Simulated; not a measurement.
# YP (CsCl type): optics inputs, tried as typed

Aim: run 4 optics inputs for YP (CsCl type) as typed, and read from each log whether it ends well.

Program: an electronic-structure code. Level of theory: plane waves, PAW; the settings change from run to run, as each input shows. These are calculated values, not measurements.

## Step 1: The structure to begin with

The structure is cubic, space group Pm-3m (No. 221). The conventional cell has a = 3.476 Å, b = 3.476 Å, c = 3.476 Å, α = 90.00°, β = 90.00°, γ = 90.00°. Around Y (site symmetry m-3m) lie 8 P at 3.01 Å. P (site symmetry m-3m) has 8 Y at 3.01 Å in its first shell of neighbours.

Coordinates:

```
Y P
1.0
     3.47606    0.00000    0.00000
     0.00000    3.47606    0.00000
     0.00000    0.00000    3.47606
Y P
1 1
Cartesian
  0.0000 0.0000 0.0000
  1.7380 1.7380 1.7380
```

Cell and atoms come from an earlier r2SCAN relaxation.

For scale, an earlier run with the standard settings (PBE, 6×6×6, gaussian width 0.1 eV, scissors 0 eV) gave tallest peak of ε₂: 149.3 at 0.15 eV.

## Step 2: Run 1

File input.yaml:

```yaml
crystal:
  lattice:
    - [3.4760620265, 0.0, 0.0]
    - [0.0, 3.4760620265, 0.0]
    - [0.0, 0.0, 3.4760620265]
  atoms:
    - { symbol: "Y", position: [0.0, 0.0, 0.0] }
    - { symbol: P, position: [0.5, 0.5, 0.5] }
kpoints:
  mp_grid: { grid: [4, 4, 4] }
hamiltonian:
  xc: pbe
scf:
  occupations: { method: fermi_dirac, width: 0.02 }
output:
  optics:
    e_range: [2, 15]
    de: 0.2
    sigma: 5
    scissors: 0
    scheme: fermi_dirac
    drude_damping: 0.1
    bands: { spectra_wanted_up_to: 15 }
```

Command:

```
> dft run input.yaml --threads 4 --pin off --max-ram 3686MiB --backend cpu --events-out ev --progress --plain --runs-dir out
```

The program printed:

```text
Warning: RAYON_NUM_THREADS=4 ignored (pool sized by the plan → 4); use --threads N
Engine: dft, aarch64-unknown-linux-gnu
Pseudopotentials: kind: paw
Pseudopotential: Y, paw, valence charge 11, recommended cutoff 420 eV (normal), Y.paw
Pseudopotential: P, paw, valence charge 5, recommended cutoff 420 eV (normal), P.paw
Functional definition: PBE
  parameter kappa = 0.804
  parameter beta = 0.06672455060314922
  exchange = pbe_x(kappa = kappa, mu = beta*pi^2/3)
  correlation = pbe_c(beta = beta)
Crystal: 2 atoms, lattice volume = 42.001 Å³
Basis set: ecut = 420 eV, 799 PW (Γ)
Bands: 12, of which v1, the nominal top of the filled ones, is band 8 counted from 1 (7 counted from 0)
Symmetry: 48 space group operations
Space group: Pm-3m (ITA 221), of the structure as read, at distance tolerance 3.5e-5 Å
k-points: 10 of 64
Non-local potential: Y, projectors of the file, l = 0: 3, l = 1: 2, l = 2: 2, l = 3: 1
Non-local potential: P, projectors of the file, l = 0: 2, l = 1: 2, l = 2: 2
PAW form: soft (Blöchl's): semilocal exchange-correlation on the pseudo side does not see the compensation charge
PAW one-centre angular grid: Y, 590 points (default); XC on 64 Gauss nodes
PAW one-centre angular grid: P, 110 points (default); XC on 64 Gauss nodes
Initial density: superposition of atomic densities (neutral atoms: chi_scale 0, normalization atom), corrected by the library's trained network
Initial wavefunctions: pseudopotential atomic-orbital guess
Functional: x = pbe(κ = 0.804, μ = 0.2195149727645171), c = pbe(β = 0.06672455060314922)
SCF iter   1: F=—  HF=-4606.524994 eV  |F-HF|=—  |Δ(HF+E_count)|=         —  Δρ=1.59e-3  dr2=5.06e-4  ethr=1.77e-3  ⟨swp⟩=6.1  Hψ=732  notcnv=0
preconditioner: auto → none  [insulator: Δε(μ)=0.474 eV  Ē_g=7.063 eV  σ=0.020 eV  W_gap=0.81  n_scr=6 (ndim 8)  ℏωp=16.2 eV  f_vac=0.000  D(μ)=6.48/eV (n_scr^D=92)  ε∞_Penn≈6.3]
SCF iter   2: F=—  HF=-4606.525153 eV  |F-HF|=—  |Δ(HF+E_count)|=   1.59e-4  Δρ=8.51e-4  dr2=1.70e-4  ethr=3.16e-6  ⟨swp⟩=2.0  Hψ=308  notcnv=0
SCF iter   3: F=—  HF=-4606.525417 eV  |F-HF|=—  |Δ(HF+E_count)|=   2.64e-4  Δρ=2.69e-4  dr2=5.75e-5  ethr=1.06e-6  ⟨swp⟩=3.0  Hψ=204  notcnv=0
SCF iter   4: F=—  HF=-4606.525410 eV  |F-HF|=—  |Δ(HF+E_count)|=   7.33e-6  Δρ=1.34e-4  dr2=1.44e-5  ethr=3.60e-7  ⟨swp⟩=1.0  Hψ=120  notcnv=0
SCF iter   5: F=—  HF=-4606.525407 eV  |F-HF|=—  |Δ(HF+E_count)|=   2.36e-6  Δρ=2.21e-5  dr2=3.88e-7  ethr=9.01e-8  ⟨swp⟩=2.1  Hψ=141  notcnv=0
SCF iter   6: F=—  HF=-4606.525408 eV  |F-HF|=—  |Δ(HF+E_count)|=   8.76e-7  Δρ=3.40e-6  dr2=6.57e-9  ethr=2.43e-9  ⟨swp⟩=2.4  Hψ=164  notcnv=0
SCF iter   7: F=—  HF=-4606.525408 eV  |F-HF|=—  |Δ(HF+E_count)|=  4.55e-10  Δρ=5.51e-7  dr2=1.78e-10  ethr=4.11e-11  ⟨swp⟩=2.6  Hψ=176  notcnv=0
SCF iter   8: F=-4606.525408 eV  HF=-4606.525408 eV  |F-HF|=3.64e-12  |Δ(HF+E_count)|=  7.28e-12  Δρ=6.00e-8  dr2=3.08e-12  ethr=1.00e-12  ⟨swp⟩=2.4  Hψ=514  notcnv=0
SCF 1 converged in 8 iterations: F = -4606.525408 eV  dr2 = 3.08e-12
NSCF: frozen V_eff on 10 k-points
Optics k sum: 0 of 10 k-points
[...]
output.optics: what the bands over the 66 summed would add to eps1, eps2 and the energy-loss function is held between a lower and an upper bound (1 Lanczos step). eps1, eps2 and their loss function (loss_summed_bands) are given on every row as the summed bands alone make them. Along an axis, on a row where the two bounds hold the loss function to about 1 % of the greater of itself and 0.5 % of |1/eps|, its cell (loss_completed) is given, with the completed eps1 and eps2 that it is formed of (a cell that is left empty reads nan in the table and null in the record). The two bounds hold it so along every axis on all 66 rows up to 15.000 eV. The run works to bound the rows up to 15.000 eV and no higher ones: a peak of the loss function over that energy may be left empty with no warning. To have the run work for it, set output.optics.bands.spectra_wanted_up_to to a higher energy. perfect_screening_sum, loss_f_sum_n_eff and, beside carriers, perfect_screening_limit are those of loss_summed_bands: over the bounded function the two sums would run over rows that are not all bounded, and lack what the bands left out lay past the top of the energy grid. Bounded is said of the bands left out alone, which are those that the basis at basis.ecutwfc holds: it says nothing of that cutoff, of the k-point mesh, of what the sum inside its cells errs by (eps2_relative_error), of the factors of all_electron_strengths, nor of how far the SCF is converged. The bands left out are taken at the k-points, and what their mean over the points' cells stands off that by is in neither bound: the run's estimate of it, which the test of a row counts in, is 0.00 % of |eps| at the most among the values given; where the mean stood off by over 0.5 % the points' spread read 0.1 to 3 times that
SCF converged after 8 iterations
Free energy (F): -4606.525408 eV
Harris-Foulkes:  -4606.525408 eV  (|F-HF|=3.64e-12)
Internal energy: -4606.516949 eV  (E = F + TS)
E sigma→0 (E₀):  -4606.521179 eV
Entropy (-TS):   -0.008459 eV (-4.230 meV/atom)
Fermi energy:    10.831486 eV
--- Per-component energies (eV) ---
  E_band       = -77.190042
  E_kinetic    = 376.472120
  E_local      = -575.126106  (includes V_loc(G=0)·N_el)
  E_nonlocal   = 83.573882
  E_hartree    = 180.146405
  E_xc         = -236.235544
  E_vxc        = -261.762463  (∫ρ·V_xc dr)
  E_paw        = -3394.626544  (= ΣΔE_a)
  E_vpaw       = -60.640264  (= ΣTr[D̂ρ^β])
  E_aug_tail   = 0.000006  (compensation charges beyond the density's cutoff)
  E_ewald      = -1040.721168
  E_smearing   = -0.008459  (= −TS)
  E_closure    = 0.000000  (closes the sum)
  Σ components = -4606.525408   (vs F -4606.525408, Δ=0.00e0)
--- Band table (eV; the first three rows and the last of 10) ---
  k-point 0: bands = ["-31.5920", "-11.4191", "-11.4191", "-11.4191", "-0.0951", "10.3265", "10.3265", "11.2740", "11.2740", "11.2740", "15.1714", "15.1714"]
  k-point 1: bands = ["-31.5751", "-11.6570", "-11.3969", "-11.3969", "0.5773", "7.7867", "10.6682", "10.6682", "10.7988", "13.0326", "15.4307", "16.0241"]
  k-point 2: bands = ["-31.5581", "-11.8826", "-11.3745", "-11.3745", "1.5190", "5.8261", "10.1690", "10.1690", "11.4557", "15.7302", "16.2596", "16.3810"]
  k-point 9: bands = ["-31.4942", "-11.7234", "-11.7234", "-11.7234", "2.9980", "6.8643", "6.8643", "6.8643", "15.2625", "15.2625", "15.2625", "17.1988"]
```

Wall time 6 s (4 threads of Arm Neoverse V1, shared host); peak memory 0.59 GiB.

From the head of optics.tsv:

```
# eps2_relative_error = 0.0000
# drude_weight_relative_error = 0.2198
# drude_damping_ev = 1e-1
# drude_plasma_energy_squared_ev2(xx yy zz xy xz yz) = 15.056264 15.056264 15.056264 -0.000000 0.000000 0.000000
# drude_plasma_energy_ev(xx yy zz) = 3.880240 3.880240 3.880240
# f_sum_n_eff(xx yy zz) = 14.763830 14.763830 14.763830 of n_electrons = 16.000000
# n_bands = 66
# n_bands_set_by = photon_energy
# valid_up_to_ev = 2.472761
```


```csv
E (eV),ε₂ xx,ε₁ xx
2.00,1.16,0.59
2.20,1.20,1.20
2.40,1.25,1.65
2.60,1.32,1.99
2.80,1.38,2.24
3.00,1.45,2.44
3.20,1.52,2.58
3.40,1.58,2.69
3.60,1.65,2.77
3.80,1.71,2.83
```

**Diagnosis.** No error, yet the numbers are spoiled by the input. A broadening of 5 eV washes out every line. To mend it, take about 0.1 eV.

## Step 3: Run 2

input.yaml: that of step 2 with these lines changed.

```diff
@@ -16,8 +16,12 @@
   optics:
-    e_range: [2, 15]
-    de: 0.2
-    sigma: 5
+    e_range: [0, 15]
+    de: 0.1
+    sigma: 0.05
     scissors: 0
-    scheme: fermi_dirac
+    scheme: gaussian
     drude_damping: 0.1
     bands: { spectra_wanted_up_to: 15 }
+  write_density: true
+  write_potential: true
+  elf: true
+  volumetric_format: npy
```

Command:

```
> dft run input.yaml --threads 4 --pin off --max-ram 3686MiB --backend cpu --events-out ev --progress --plain --runs-dir out
```

The program printed:

```text
Warning: RAYON_NUM_THREADS=4 ignored (pool sized by the plan → 4); use --threads N
[... 9 set-up lines as earlier in the session ...]
Crystal: 2 atoms, lattice volume = 42.001 Å³
Basis set: ecut = 420 eV, 799 PW (Γ)
Bands: 12, of which v1, the nominal top of the filled ones, is band 8 counted from 1 (7 counted from 0)
[... 2 set-up lines as earlier in the session ...]
k-points: 10 of 64
[... 8 set-up lines as earlier in the session ...]
SCF iter   1: F=—  HF=-4606.524994 eV  |F-HF|=—  |Δ(HF+E_count)|=         —  Δρ=1.59e-3  dr2=5.06e-4  ethr=1.77e-3  ⟨swp⟩=6.1  Hψ=732  notcnv=0
preconditioner: auto → none  [insulator: Δε(μ)=0.474 eV  Ē_g=7.063 eV  σ=0.020 eV  W_gap=0.81  n_scr=6 (ndim 8)  ℏωp=16.2 eV  f_vac=0.000  D(μ)=6.48/eV (n_scr^D=92)  ε∞_Penn≈6.3]
SCF iter   2: F=—  HF=-4606.525153 eV  |F-HF|=—  |Δ(HF+E_count)|=   1.59e-4  Δρ=8.51e-4  dr2=1.70e-4  ethr=3.16e-6  ⟨swp⟩=2.0  Hψ=308  notcnv=0
SCF iter   3: F=—  HF=-4606.525417 eV  |F-HF|=—  |Δ(HF+E_count)|=   2.64e-4  Δρ=2.69e-4  dr2=5.75e-5  ethr=1.06e-6  ⟨swp⟩=3.0  Hψ=204  notcnv=0
SCF iter   4: F=—  HF=-4606.525410 eV  |F-HF|=—  |Δ(HF+E_count)|=   7.33e-6  Δρ=1.34e-4  dr2=1.44e-5  ethr=3.60e-7  ⟨swp⟩=1.0  Hψ=120  notcnv=0
SCF iter   5: F=—  HF=-4606.525407 eV  |F-HF|=—  |Δ(HF+E_count)|=   2.36e-6  Δρ=2.21e-5  dr2=3.88e-7  ethr=9.01e-8  ⟨swp⟩=2.1  Hψ=141  notcnv=0
SCF iter   6: F=—  HF=-4606.525408 eV  |F-HF|=—  |Δ(HF+E_count)|=   8.76e-7  Δρ=3.40e-6  dr2=6.57e-9  ethr=2.43e-9  ⟨swp⟩=2.4  Hψ=164  notcnv=0
SCF iter   7: F=—  HF=-4606.525408 eV  |F-HF|=—  |Δ(HF+E_count)|=  4.55e-10  Δρ=5.51e-7  dr2=1.78e-10  ethr=4.11e-11  ⟨swp⟩=2.6  Hψ=176  notcnv=0
SCF iter   8: F=-4606.525408 eV  HF=-4606.525408 eV  |F-HF|=3.64e-12  |Δ(HF+E_count)|=  7.28e-12  Δρ=6.00e-8  dr2=3.08e-12  ethr=1.00e-12  ⟨swp⟩=2.4  Hψ=514  notcnv=0
SCF 1 converged in 8 iterations: F = -4606.525408 eV  dr2 = 3.08e-12
NSCF: frozen V_eff on 10 k-points
Optics k sum: 0 of 10 k-points
[...]
output.optics: what the bands over the 28 summed would add to eps1, eps2 and the energy-loss function is held between a lower and an upper bound (8 Lanczos steps). eps1, eps2 and their loss function (loss_summed_bands) are given on every row as the summed bands alone make them. Along an axis, on a row where the two bounds hold the loss function to about 1 % of the greater of itself and 0.5 % of |1/eps|, its cell (loss_completed) is given, with the completed eps1 and eps2 that it is formed of (a cell that is left empty reads nan in the table and null in the record). The two bounds hold it so along every axis on all 150 rows up to 15.000 eV. The run works to bound the rows up to 15.000 eV and no higher ones: a peak of the loss function over that energy may be left empty with no warning. To have the run work for it, set output.optics.bands.spectra_wanted_up_to to a higher energy. perfect_screening_sum, loss_f_sum_n_eff and, beside carriers, perfect_screening_limit are those of loss_summed_bands: over the bounded function the two sums would run over rows that are not all bounded, and lack what the bands left out lay past the top of the energy grid. Bounded is said of the bands left out alone, which are those that the basis at basis.ecutwfc holds: it says nothing of that cutoff, of the k-point mesh, of what the sum inside its cells errs by (eps2_relative_error), of the factors of all_electron_strengths, nor of how far the SCF is converged. The bands left out are taken at the k-points, and what their mean over the points' cells stands off that by is in neither bound: the run's estimate of it, which the test of a row counts in, is 0.33 % of |eps| at the most among the values given; where the mean stood off by over 0.5 % the points' spread read 0.1 to 3 times that
SCF converged after 8 iterations
Free energy (F): -4606.525408 eV
Harris-Foulkes:  -4606.525408 eV  (|F-HF|=3.64e-12)
Internal energy: -4606.516949 eV  (E = F + TS)
E sigma→0 (E₀):  -4606.521179 eV
Entropy (-TS):   -0.008459 eV (-4.230 meV/atom)
Fermi energy:    10.831486 eV
--- Per-component energies (eV) ---
  E_band       = -77.190042
  E_kinetic    = 376.472120
  E_local      = -575.126106  (includes V_loc(G=0)·N_el)
  E_nonlocal   = 83.573882
  E_hartree    = 180.146405
  E_xc         = -236.235544
  E_vxc        = -261.762463  (∫ρ·V_xc dr)
  E_paw        = -3394.626544  (= ΣΔE_a)
  E_vpaw       = -60.640264  (= ΣTr[D̂ρ^β])
  E_aug_tail   = 0.000006  (compensation charges beyond the density's cutoff)
  E_ewald      = -1040.721168
  E_smearing   = -0.008459  (= −TS)
  E_closure    = 0.000000  (closes the sum)
  Σ components = -4606.525408   (vs F -4606.525408, Δ=0.00e0)
--- Band table (eV; the first three rows and the last of 10) ---
  k-point 0: bands = ["-31.5920", "-11.4191", "-11.4191", "-11.4191", "-0.0951", "10.3265", "10.3265", "11.2740", "11.2740", "11.2740", "15.1714", "15.1714"]
  k-point 1: bands = ["-31.5751", "-11.6570", "-11.3969", "-11.3969", "0.5773", "7.7867", "10.6682", "10.6682", "10.7988", "13.0326", "15.4307", "16.0241"]
  k-point 2: bands = ["-31.5581", "-11.8826", "-11.3745", "-11.3745", "1.5190", "5.8261", "10.1690", "10.1690", "11.4557", "15.7302", "16.2596", "16.3810"]
  k-point 9: bands = ["-31.4942", "-11.7234", "-11.7234", "-11.7234", "2.9980", "6.8643", "6.8643", "6.8643", "15.2625", "15.2625", "15.2625", "17.1988"]
```

It took 3.4 s on 4 threads of Arm Neoverse V1, shared host; peak memory 0.52 GiB.

From the head of optics.tsv:

```
# eps2_relative_error = 0.0066
# drude_weight_relative_error = 0.2198
# drude_damping_ev = 1e-1
# drude_plasma_energy_squared_ev2(xx yy zz xy xz yz) = 15.054220 15.054220 15.054220 0.000000 0.000000 0.000000
# drude_plasma_energy_ev(xx yy zz) = 3.879977 3.879977 3.879977
# f_sum_n_eff(xx yy zz) = 14.009161 14.009161 14.009161 of n_electrons = 16.000000
# n_bands = 28
# n_bands_set_by = photon_energy
# valid_up_to_ev = 23.078585
```

The dielectric function from optics.tsv (isotropic), one row in 10 (narrow peaks fall between the rows):

```csv
E (eV),ε₂ xx,ε₁ xx
0.10,915.14,-641.79
1.10,17.05,-14.04
2.10,4.40,6.61
3.10,15.86,8.98
4.10,16.05,-0.07
5.10,9.75,1.05
6.10,9.30,-5.41
7.10,4.37,-2.43
8.10,3.66,-2.92
9.10,2.97,-2.27
10.10,1.95,-1.75
11.10,1.32,-1.67
12.10,0.85,-1.17
13.10,0.54,-0.70
14.10,0.51,-0.40
```

## Step 4: Run 3

input.yaml: that of step 3 with these lines changed.

```diff
@@ -11,3 +11,3 @@
 hamiltonian:
-  xc: pbe
+  xc: lda
 scf:
@@ -16,3 +16,3 @@
   optics:
-    e_range: [0, 15]
+    e_range: [0, 30]
     de: 0.1
@@ -21,7 +21,3 @@
     scheme: gaussian
-    drude_damping: 0.1
-    bands: { spectra_wanted_up_to: 15 }
-  write_density: true
-  write_potential: true
-  elf: true
-  volumetric_format: npy
+    drude_damping: 0.2
+    bands: { spectra_wanted_up_to: 30 }
```

Command:

```
> dft run input.yaml --threads 4 --pin off --max-ram 3686MiB --backend cpu --events-out ev --progress --plain --runs-dir out
```

The program printed, cut to the lines that bear on the results:

```text
Warning: RAYON_NUM_THREADS=4 ignored (pool sized by the plan → 4); use --threads N
[...]
[... 3 set-up lines as earlier in the session ...]
Functional definition: SPW92
[...]
Crystal: 2 atoms, lattice volume = 42.001 Å³
Basis set: ecut = 420 eV, 799 PW (Γ)
Bands: 12, of which v1, the nominal top of the filled ones, is band 8 counted from 1 (7 counted from 0)
[... 2 set-up lines as earlier in the session ...]
k-points: 10 of 64
[...]
SCF iter   1: F=—  HF=-4473.807102 eV  |F-HF|=—  |Δ(HF+E_count)|=         —  Δρ=5.89e-3  dr2=1.35e-2  ethr=1.77e-3  ⟨swp⟩=6.2  Hψ=733  notcnv=0
[...]
SCF iter   8: F=-4473.802876 eV  HF=-4473.802876 eV  |F-HF|=9.09e-13  |Δ(HF+E_count)|=  2.73e-12  Δρ=2.97e-8  dr2=1.48e-13  ethr=1.00e-12  ⟨swp⟩=3.1  Hψ=390  notcnv=0
the search or the solves at the SCF's close seem to have found levels that the self-consistency loop had missed (the run counts 1). By its estimate they hold under 1e-12 electrons; where the run keeps them, the occupations were computed again with them
[...]
NSCF: frozen V_eff on 10 k-points
[...]
SCF converged after 8 iterations
Free energy (F): -4473.802876 eV
[...]
E sigma→0 (E₀):  -4473.798988 eV
Entropy (-TS):   -0.007777 eV (-3.888 meV/atom)
Fermi energy:    10.570719 eV
[...]
--- Band table (eV; the first three rows and the last of 10) ---
  k-point 0: bands = ["-31.6943", "-11.5616", "-11.5616", "-11.5616", "-0.3206", "10.0079", "10.0079", "11.0359", "11.0359", "11.0359", "14.8278", "14.8901"]
[...]
```

Wall time 3.9 s (4 threads of Arm Neoverse V1, shared host); peak memory 0.58 GiB.

From the head of optics.tsv:

```
# eps2_relative_error = 0.0170
# drude_weight_relative_error = 0.0610
# drude_damping_ev = 2e-1
# drude_plasma_energy_squared_ev2(xx yy zz xy xz yz) = 14.869897 14.869897 14.869897 0.000000 0.000000 0.000000
# drude_plasma_energy_ev(xx yy zz) = 3.856151 3.856151 3.856151
# f_sum_n_eff(xx yy zz) = 14.330255 14.330255 14.330255 of n_electrons = 16.000000
# n_bands = 41
# n_bands_set_by = photon_energy
# valid_up_to_ev = 34.830859
```

The dielectric function from optics.tsv (isotropic), one row in 19 (narrow peaks fall between the rows):

```
E (eV)   ε₂ xx    ε₁ xx
  0.10  785.99  -156.86
  2.00    5.04     5.11
  3.90   16.73     0.71
  5.80    9.05    -2.35
  7.70    4.31    -2.42
  9.60    2.23    -2.23
 11.50    0.94    -1.36
 13.40    0.50    -0.52
 15.30    0.17    -0.12
 17.20    0.12     0.35
 19.10    0.06     0.70
 21.00    0.06     1.13
 22.90    2.15     1.70
 24.80    1.85     1.49
 26.70    1.07     0.23
 28.60    1.01    -0.03
```

[end of part 1 of 2]
